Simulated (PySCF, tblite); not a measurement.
# C₂H₉Cl₃GeSi₂: geometry, infrared bands and NMR shifts

Wanted: the infrared bands and NMR shifts of C₂H₉Cl₃GeSi₂ (`C[Si@@]([GeH3])([SiH2]Cl)C(Cl)Cl`), by calculation.

Computed with tblite 0.8.0 and PySCF 2.14.0, with density-fitted response routines of our own, on a single molecule in the gas phase. Atoms count from 0, in the outputs and in this text.

### Step 1. Starting geometry

17 atoms, charge 0, multiplicity 1; geometry from: force field or distance geometry start.

Bonds of the start (Å): C0–Si1 1.88, Si1–Ge2 2.33, Si1–Si3 2.22, Si3–Cl4 2.09, Si1–C5 1.87, C5–Cl6 1.78, C5–Cl7 1.78, C0–H8 1.10, C0–H9 1.10, C0–H10 1.10, Ge2–H11 1.55, Ge2–H12 1.54, Ge2–H13 1.56, Si3–H14 1.47, Si3–H15 1.49, C5–H16 1.10.

### Step 2. Geometry optimisation with GFN2-xTB

Job settings and geometry (Å):

```
{"job": {"kind": "relax", "xc": "GFN2-xTB", "basis": "xTB"}, "charge": 0, "multiplicity": 1}
C      0.771000    -0.782800    -1.644300
Si     0.005300    -0.148200    -0.050600
Ge     1.740500     0.963500     1.030200
Si    -1.683900     1.187400    -0.589200
Cl    -1.859900     2.787900     0.749500
C     -0.657100    -1.573800     0.963600
Cl    -2.312100    -1.907600     0.396600
Cl    -0.762700    -1.161700     2.688400
H     -0.014400    -1.343300    -2.162100
H      1.630000    -1.397800    -1.326300
H      1.126700     0.108700    -2.179400
H      1.893500     0.431300     2.482300
H      1.512800     2.489700     1.085200
H      3.080100     0.661100     0.291400
H     -1.492600     1.670500    -1.961300
H     -2.982600     0.465700    -0.557200
H     -0.001500    -2.438500     0.773100
```

Launch:

```bash
$ OMP_NUM_THREADS=1 python probes_run.py task.json out
```

One launch serves the whole session: the jobs run in the order shown.

Log:

```text
step      E/eV     max force
  0    -759.41732    2.319
  1    -759.59700    1.228
  2    -759.79940    0.707
  3    -759.84808    0.600
  4    -759.91408    0.522
  5    -759.94154    0.428
  6    -759.97781    0.601
  7    -760.00830    0.578
  8    -760.03735    0.380
  9    -760.05654    0.325
 10    -760.06789    0.228
 11    -760.07378    0.247
 12    -760.07885    0.232
 13    -760.08317    0.145
 14    -760.08615    0.123
 15    -760.08808    0.110
 16    -760.08935    0.117
 17    -760.09028    0.082
 18    -760.09134    0.097
 19    -760.09287    0.137
 20    -760.09489    0.138
 21    -760.09690    0.103
 22    -760.09844    0.102
 23    -760.09976    0.101
 24    -760.10130    0.112
 25    -760.10312    0.121
 26    -760.10487    0.084
 27    -760.10617    0.080
 28    -760.10712    0.076
 29    -760.10811    0.091
 30    -760.10925    0.103
 31    -760.11032    0.097
 32    -760.11116    0.082
 33    -760.11190    0.076
 34    -760.11273    0.092
 35    -760.11375    0.117
 36    -760.11494    0.129
 37    -760.11606    0.105
 38    -760.11695    0.066
 39    -760.11764    0.066
 40    -760.11832    0.087
 41    -760.11909    0.110
 42    -760.11992    0.109
 43    -760.12062    0.082
 44    -760.12117    0.061
 45    -760.12170    0.064
 46    -760.12234    0.080
 47    -760.12317    0.095
 48    -760.12423    0.106
 49    -760.12563    0.115
 50    -760.12730    0.120
 51    -760.12891    0.113
 52    -760.13011    0.087
 53    -760.13084    0.055
 54    -760.13132    0.055
 55    -760.13173    0.052
 56    -760.13206    0.081
 57    -760.13240    0.057
 58    -760.13273    0.033
 59    -760.13291    0.040
 60    -760.13316    0.036
 61    -760.13338    0.036
 62    -760.13368    0.040
 63    -760.13409    0.044
 64    -760.13457    0.044
 65    -760.13492    0.031
 66    -760.13510    0.029
 67    -760.13523    0.028
 68    -760.13542    0.031
 69    -760.13570    0.046
 70    -760.13606    0.060
 71    -760.13637    0.056
 72    -760.13659    0.038
 73    -760.13678    0.037
 74    -760.13700    0.042
 75    -760.13727    0.042
 76    -760.13752    0.048
 77    -760.13775    0.036
 78    -760.13793    0.030
 79    -760.13810    0.046
 80    -760.13829    0.044
 81    -760.13850    0.047
 82    -760.13871    0.032
 83    -760.13886    0.029
 84    -760.13898    0.024
 85    -760.13909    0.026
 86    -760.13922    0.028
 87    -760.13938    0.029
 88    -760.13953    0.026
 89    -760.13965    0.019
 90    -760.13972    0.019
 91    -760.13981    0.026
 92    -760.13994    0.035
 93    -760.14010    0.033
 94    -760.14024    0.026
 95    -760.14034    0.020
 96    -760.14043    0.021
 97    -760.14057    0.031
 98    -760.14082    0.042
 99    -760.14115    0.047
100    -760.14150    0.046
101    -760.14183    0.051
102    -760.14223    0.053
103    -760.14276    0.069
104    -760.14333    0.068
105    -760.14374    0.036
106    -760.14394    0.041
107    -760.14411    0.036
108    -760.14428    0.036
109    -760.14487    0.047
110    -760.14516    0.052
111    -760.14553    0.040
112    -760.14572    0.039
113    -760.14590    0.032
114    -760.14614    0.034
115    -760.14657    0.061
116    -760.14682    0.061
117    -760.14732    0.044
118    -760.14762    0.045
119    -760.14803    0.065
120    -760.14872    0.089
121    -760.14986    0.104
122    -760.15132    0.091
123    -760.15209    0.134
124    -760.15260    0.117
125    -760.15404    0.086
126    -760.15469    0.071
127    -760.15590    0.100
128    -760.15701    0.096
129    -760.15813    0.165
130    -760.16128    0.109
131    -760.16575    0.118
132    -760.16913    0.101
133    -760.17002    0.153
134    -760.17114    0.130
135    -760.17089    0.184
136    -760.17225    0.135
137    -760.17413    0.069
138    -760.17471    0.072
139    -760.17549    0.065
140    -760.17677    0.058
141    -760.17721    0.060
142    -760.17759    0.052
143    -760.17812    0.069
144    -760.17882    0.089
145    -760.17966    0.096
146    -760.18025    0.068
147    -760.18077    0.055
148    -760.18111    0.043
149    -760.18138    0.053
150    -760.18165    0.045
151    -760.18198    0.057
152    -760.18236    0.060
153    -760.18278    0.052
154    -760.18316    0.053
155    -760.18345    0.040
156    -760.18362    0.039
157    -760.18381    0.037
158    -760.18403    0.046
159    -760.18437    0.045
160    -760.18468    0.052
161    -760.18504    0.060
162    -760.18540    0.051
163    -760.18582    0.050
164    -760.18622    0.040
165    -760.18660    0.052
166    -760.18698    0.056
167    -760.18736    0.051
168    -760.18769    0.042
169    -760.18792    0.026
170    -760.18807    0.030
171    -760.18819    0.029
172    -760.18836    0.037
173    -760.18855    0.049
174    -760.18871    0.040
175    -760.18880    0.020
176    -760.18884    0.013
177    -760.18887    0.010
178    -760.18889    0.011
179    -760.18891    0.008
```

Relaxation path: (not every step is listed)

| step | energy from step 0 (eV) | largest force (eV/Å) |
| --- | --- | --- |
| 0 | 0.0000 | 2.3187 |
| 1 | -0.1797 | 1.2283 |
| 2 | -0.3821 | 0.7069 |
| 3 | -0.4308 | 0.5997 |
| 4 | -0.4968 | 0.5225 |
| 5 | -0.5242 | 0.4284 |
| 6 | -0.5605 | 0.6015 |
| 7 | -0.5910 | 0.5779 |
| 8 | -0.6200 | 0.3802 |
| 24 | -0.6840 | 0.1123 |
| 40 | -0.7010 | 0.0872 |
| 56 | -0.7147 | 0.0811 |
| 72 | -0.7193 | 0.0380 |
| 88 | -0.7222 | 0.0259 |
| 104 | -0.7260 | 0.0680 |
| 120 | -0.7314 | 0.0887 |
| 136 | -0.7549 | 0.1348 |
| 152 | -0.7650 | 0.0598 |
| 168 | -0.7704 | 0.0419 |
| 174 | -0.7714 | 0.0404 |
| 175 | -0.7715 | 0.0204 |
| 176 | -0.7715 | 0.0125 |
| 177 | -0.7715 | 0.0099 |
| 178 | -0.7716 | 0.0114 |
| 179 | -0.7716 | 0.0085 |

Distances of close pairs at the start and the end, largest changes first:

| bond | before (Å) | after (Å) | change (Å) |
| --- | --- | --- | --- |
| Si1–Si3 | 2.220 | 2.336 | +0.116 |
| Si1–C5 | 1.871 | 1.943 | +0.073 |
| Si3–Cl4 | 2.094 | 2.027 | -0.067 |
| Ge2–H13 | 1.559 | 1.501 | -0.059 |
| Ge2–H11 | 1.554 | 1.499 | -0.055 |
| Ge2–H12 | 1.544 | 1.494 | -0.050 |
| Si1–Ge2 | 2.327 | 2.366 | +0.039 |
| C0–Si1 | 1.879 | 1.909 | +0.031 |

The final coordinates are the input of the step that follows.

### Step 3. Infrared spectrum with GFN2-xTB

Job settings and geometry (Å):

```
{"job": {"kind": "ir", "xc": "GFN2-xTB", "basis": "xTB"}, "charge": 0, "multiplicity": 1}
C      0.815180    -0.842075    -1.724474
Si     0.030802    -0.066657    -0.165748
Ge     1.632609     0.878009     1.297221
Si    -1.804730     1.304145    -0.623626
Cl    -1.028319     3.172692    -0.738287
C     -0.599808    -1.582439     0.874098
Cl    -2.162248    -2.167457     0.270540
Cl    -0.761641    -1.029349     2.552705
H      0.095905    -1.446363    -2.270556
H      1.659820    -1.478524    -1.470868
H      1.176257    -0.068253    -2.395449
H      2.444879    -0.106340     2.083990
H      1.055087     1.798956     2.322208
H      2.662593     1.715142     0.597054
H     -2.445487     1.034512    -1.911463
H     -2.846332     1.337821     0.401697
H      0.068436    -2.441791     0.891048
```

Log:

```text
mode    cm-1     km/mol
  1       4.2      0.51
  2      26.6      0.59
  3      38.2      0.68
  4      65.8      2.22
  5      81.4      1.67
  6     104.4      1.20
  7     111.4      2.03
  8     122.4      1.46
  9     130.3      0.31
 10     146.2      9.48
 11     171.5      3.04
 12     222.2     14.95
 13     286.8      2.04
 14     317.0     11.99
 15     374.9      9.79
 16     384.8      3.05
 17     407.2     35.10
 18     439.3     17.75
 19     501.7     50.95
 20     553.8      8.48
 21     578.1     47.46
 22     653.5    514.70
 23     664.8     42.08
 24     725.2     48.00
 25     753.9     71.92
 26     775.9    658.90
 27     783.0     64.66
 28     803.0     76.70
 29     810.3     59.43
 30     879.5    126.92
 31     888.4    111.02
 32    1103.3      6.73
 33    1167.6     38.82
 34    1354.7     20.28
 35    1464.0      1.82
 36    1468.4      1.72
 37    1950.8    161.99
 38    2024.8    477.48
 39    2055.3    374.84
 40    2225.4    249.13
 41    2250.9    109.35
 42    2944.8      2.47
 43    3019.0      8.98
 44    3031.3     13.01
 45    3041.7     17.21
```

The strongest bands and the atoms that carry them (share of the mass-weighted mode):

| cm⁻¹ | km/mol | atoms |
| --- | --- | --- |
| 654 | 514.7 | H15 42 %, H14 41 % |
| 776 | 658.9 | H15 19 %, H14 18 %, H12 12 %, H11 12 % |
| 880 | 126.9 | H11 47 %, H12 35 %, H13 17 % |
| 888 | 111.0 | H13 50 %, H12 31 %, H11 18 % |
| 1951 | 162.0 | H11 42 %, H13 40 %, H12 17 % |
| 2025 | 477.5 | H13 52 %, H11 46 % |
| 2055 | 374.8 | H12 81 %, H11 11 % |
| 2225 | 249.1 | H14 75 %, H15 20 % |

### Step 4. Nuclear shieldings: PBE0/pcSseg-1

The job, as its differences from that of step 3:

```diff
@@ -1,2 +1,2 @@
-{"job": {"kind": "ir", "xc": "GFN2-xTB", "basis": "xTB"}, "charge": 0, "multiplicity": 1}
+{"job": {"kind": "nmr", "xc": "PBE0", "basis": "pcSseg-1"}, "charge": 0, "multiplicity": 1}
 C      0.815180    -0.842075    -1.724474
```

Method: GIAO PBE0/pcSseg-1 NMR shielding, non-relativistic, gas phase.

Log:

```text
coarse grid: 71800 points
cycle   1  E = -4116.8157037220  dE = -6.396e-02  |g| = 9.331e-01  |ddm| = 3.986e+00
cycle   2  E = -4116.7607407109  dE =  5.496e-02  |g| = 9.981e-01  |ddm| = 1.325e+00
cycle   3  E = -4116.8984589347  dE = -1.377e-01  |g| = 1.582e-01  |ddm| = 9.197e-01
cycle   4  E = -4116.9039935553  dE = -5.535e-03  |g| = 6.830e-02  |ddm| = 2.188e-01
cycle   5  E = -4116.9049893715  dE = -9.958e-04  |g| = 8.109e-03  |ddm| = 6.440e-02
cycle   6  E = -4116.9050062485  dE = -1.688e-05  |g| = 2.647e-03  |ddm| = 1.550e-02
cycle   7  E = -4116.9050080545  dE = -1.806e-06  |g| = 6.664e-04  |ddm| = 4.305e-03
final grid: 142896 points
cycle   8  E = -4116.9050167603  dE = -9.890e-08  |g| = 7.611e-04  |ddm| = 3.390e-03
cycle   9  E = -4116.9050167107  dE =  4.955e-08  |g| = 9.278e-04  |ddm| = 1.774e-03
cycle  10  E = -4116.9050168774  dE = -1.666e-07  |g| = 4.461e-05  |ddm| = 9.378e-04
cycle  11  E = -4116.9050168779  dE = -4.893e-10  |g| = 1.549e-05  |ddm| = 7.758e-05
converged SCF energy = -4116.9050168779

GIAO shielding tensors (ppm)
atom      isotropic    diamagn.    paramagn.     s11        s22        s33       span
  0 C      189.225     252.144     -62.919    182.583    190.684    194.409     11.826
  1 Si     344.417     878.780    -534.363    301.870    345.261    386.121     84.251
  2 Ge    1685.465    2756.679   -1071.213   1663.122   1670.700   1722.575     59.453
  3 Si     380.377     876.684    -496.307    341.986    358.363    440.782     98.796
  4 Cl    1063.538    1147.812     -84.274    986.265   1084.392   1119.958    133.693
  5 C      111.658     252.583    -140.925     68.938    130.326    135.710     66.772
  6 Cl     723.714    1146.312    -422.598    493.166    665.455   1012.522    519.356
  7 Cl     695.196    1147.214    -452.018    401.537    718.647    965.405    563.868
  8 H       30.951      29.731       1.220     25.824     28.959     38.071     12.247
  9 H       31.066      30.279       0.786     26.179     28.997     38.020     11.840
 10 H       31.224      29.872       1.352     26.351     28.580     38.742     12.391
 11 H       28.433      29.740      -1.308     21.300     23.863     40.135     18.835
 12 H       28.254      29.462      -1.208     21.993     23.418     39.351     17.358
 13 H       28.625      29.576      -0.951     21.704     22.969     41.202     19.498
 14 H       26.320      27.220      -0.900     21.849     25.796     31.315      9.466
 15 H       26.061      27.054      -0.993     21.554     26.124     30.505      8.951
 16 H       26.303      30.622      -4.319     22.394     26.663     29.853      7.459
```

Run time: 2.1 min. Hardware: 1 thread of Arm Neoverse N1, shared host; peak memory 1.1 GiB.

The references, computed at this level on geometries of the same kind, shield at (ppm): 1H TMS 31.72, 13C TMS 186.9, 29Si TMS 349.2, 73Ge GeMe4 1331, 35Cl HCl 950. Their shielding less the atom's gives the shift. The references are single molecules in the gas phase. Atoms listed in one row are averaged.

| atoms | environment | σ (ppm) | δ (ppm) |
| --- | --- | --- | --- |
| C5 | sp3 CH bonded to 2 Cl and Si | 111.7 | 75.3 |
| C0 | methyl carbon bonded to Si | 189.2 | -2.3 |
| H15 | hydrogen on a silicon bonded to Cl, Si | 26.06 | 5.66 |
| H16 | hydrogen on an sp3 CH bonded to 2 Cl and Si | 26.30 | 5.41 |
| H14 | hydrogen on a silicon bonded to Cl, Si | 26.32 | 5.40 |
| H11, H12, H13 | hydrogen on a germanium bonded to Si | 28.44 | 3.28 |
| H8, H9, H10 | hydrogen on a methyl carbon bonded to Si | 31.08 | 0.64 |
| Si1 | silicon bonded to 2 C, Ge, Si | 344.4 | 4.7 |
| Si3 | silicon bonded to Cl, Si, 2 H | 380.4 | -31.2 |
| Ge2 | germanium bonded to Si, 3 H | 1685 | -355 |
| Cl7 | chlorine bonded to C | 695 | 255 |
| Cl6 | chlorine bonded to C | 724 | 226 |
| Cl4 | chlorine bonded to Si | 1064 | -114 |

The run also stored atomic charges by several schemes (e):

| atoms | Mulliken | IAO | Hirshfeld | ESP fit |
| --- | --- | --- | --- | --- |
| C0 | -0.58 | -0.69 | -0.21 | -0.67 |
| Si1 | 0.43 | 0.50 | 0.20 | 0.46 |
| Ge2 | -0.12 | 0.18 | 0.17 | 0.05 |
| Si3 | 0.52 | 0.53 | 0.24 | 0.18 |
| Cl4 | -0.32 | -0.32 | -0.12 | -0.18 |
| C5 | -0.45 | -0.36 | -0.06 | -0.60 |
| Cl6 | -0.07 | -0.06 | -0.04 | 0.00 |
| Cl7 | -0.06 | -0.06 | -0.02 | -0.01 |

Mayer bond orders: C0–Si1 0.99, Si1–Ge2 0.89, Si1–Si3 0.87, Si3–Cl4 0.94, Si1–C5 0.71, C5–Cl6 0.99, C5–Cl7 0.99.

The fields below are evaluated on a grid from the run's orbitals.

Frontier orbitals at PBE0/pcSseg-1, with the share of their density that lies nearest to each atom:

| orbital | energy (eV) | lies on |
| --- | --- | --- |
| HOMO | -8.19 | Si1 23 %; Cl4 15 %; Si3 15 % |
| LUMO | -1.13 | Si1 23 %; Si3 15 %; H11, H14, H15 about 7 % each |

ELF in a plane through or near 5 of the atoms.

Values, 10 rows by 14 columns:
```
0.00 0.00 0.00 0.00 0.00 0.00 0.00 0.00 0.00 0.00 0.00 0.00 0.00 0.00
0.00 0.00 0.00 0.00 0.00 0.00 0.01 0.19 0.47 0.51 0.20 0.00 0.00 0.00
0.00 0.00 0.00 0.01 0.02 0.00 0.16 0.80 0.28 0.80 0.64 0.02 0.00 0.00
0.00 0.00 0.06 0.83 0.92 0.25 0.02 0.44 0.80 0.70 0.07 0.02 0.01 0.00
0.00 0.00 0.09 0.94 0.98 0.51 0.20 0.09 0.09 0.17 0.87 0.98 0.15 0.00
0.00 0.00 0.02 0.09 0.17 0.10 0.27 0.59 0.21 0.01 0.08 0.31 0.00 0.00
0.00 0.00 0.00 0.00 0.00 0.16 0.79 0.69 0.79 0.69 0.00 0.00 0.00 0.00
0.00 0.00 0.00 0.00 0.00 0.92 1.00 0.61 0.95 0.97 0.01 0.00 0.00 0.00
0.00 0.00 0.00 0.00 0.00 0.00 0.03 0.01 0.01 0.00 0.00 0.00 0.00 0.00
0.00 0.00 0.00 0.00 0.00 0.00 0.00 0.00 0.00 0.00 0.00 0.00 0.00 0.00
```
The map spans 11.6 Å across and 11.0 Å up, centred on the molecule. Atoms in the plane (x, y in Å): C0 (0.3, -1.5), Cl4 (1.3, 2.9), H8 (1.2, -2.1), H9 (-0.5, -2.2), H13 (-2.5, 1.2).

On the surface of density 0.002 e/bohr³ the electrostatic potential runs from -0.48 V near Cl7 to 1.39 V near H16.

### Step 5. Summary of results

```
                                                              quantity                             value
                             strongest single infrared mode (GFN2-xTB)              776 cm⁻¹, 659 km/mol
                                          zero-point energy (GFN2-xTB)                     59.9 kcal/mol
                                13C shifts against TMS (PBE0/pcSseg-1)                    75.3, -2.3 ppm
1H shifts against TMS (PBE0/pcSseg-1, means over atoms taken as alike)  5.66, 5.41, 5.40, 3.28, 0.64 ppm
                               29Si shifts against TMS (PBE0/pcSseg-1)                    4.7, -31.2 ppm
                             73Ge shifts against GeMe4 (PBE0/pcSseg-1)                          -355 ppm
                               35Cl shifts against HCl (PBE0/pcSseg-1)                255, 226, -114 ppm
                                 surface potential, least and greatest                -0.48 V and 1.39 V
```

What this shows: The optimisation took 179 steps and gained 0.772 eV; among the close pairs (by a distance rule), Si1–Si3 changed most, from 2.220 to 2.336 Å. No mode is imaginary among the 45: a minimum at this level. The strongest single mode, at 776 cm⁻¹, is spread over many atoms; the largest shares are those of H15, H14. GFN2-xTB is a fitted tight-binding method: band positions and strengths are rough. Its intensities can rank the bands wrongly. C5 stands next to heavy halogen, whose spin-orbit shielding this run leaves out, so the computed shift lies too far downfield, most of all for carbon beside Br or I. At PBE0/pcSseg-1: Shielding is most anisotropic at Cl7 (span 564 ppm, paramagnetic term -452 ppm). By nearest atom (PBE0/pcSseg-1), the HOMO sits on Si1 23 %; Cl4 15 % and the LUMO on Si1 23 %; Si3 15 %. Spin-orbit coupling is left out, which matters for shieldings and couplings at and beside the heavy atoms.
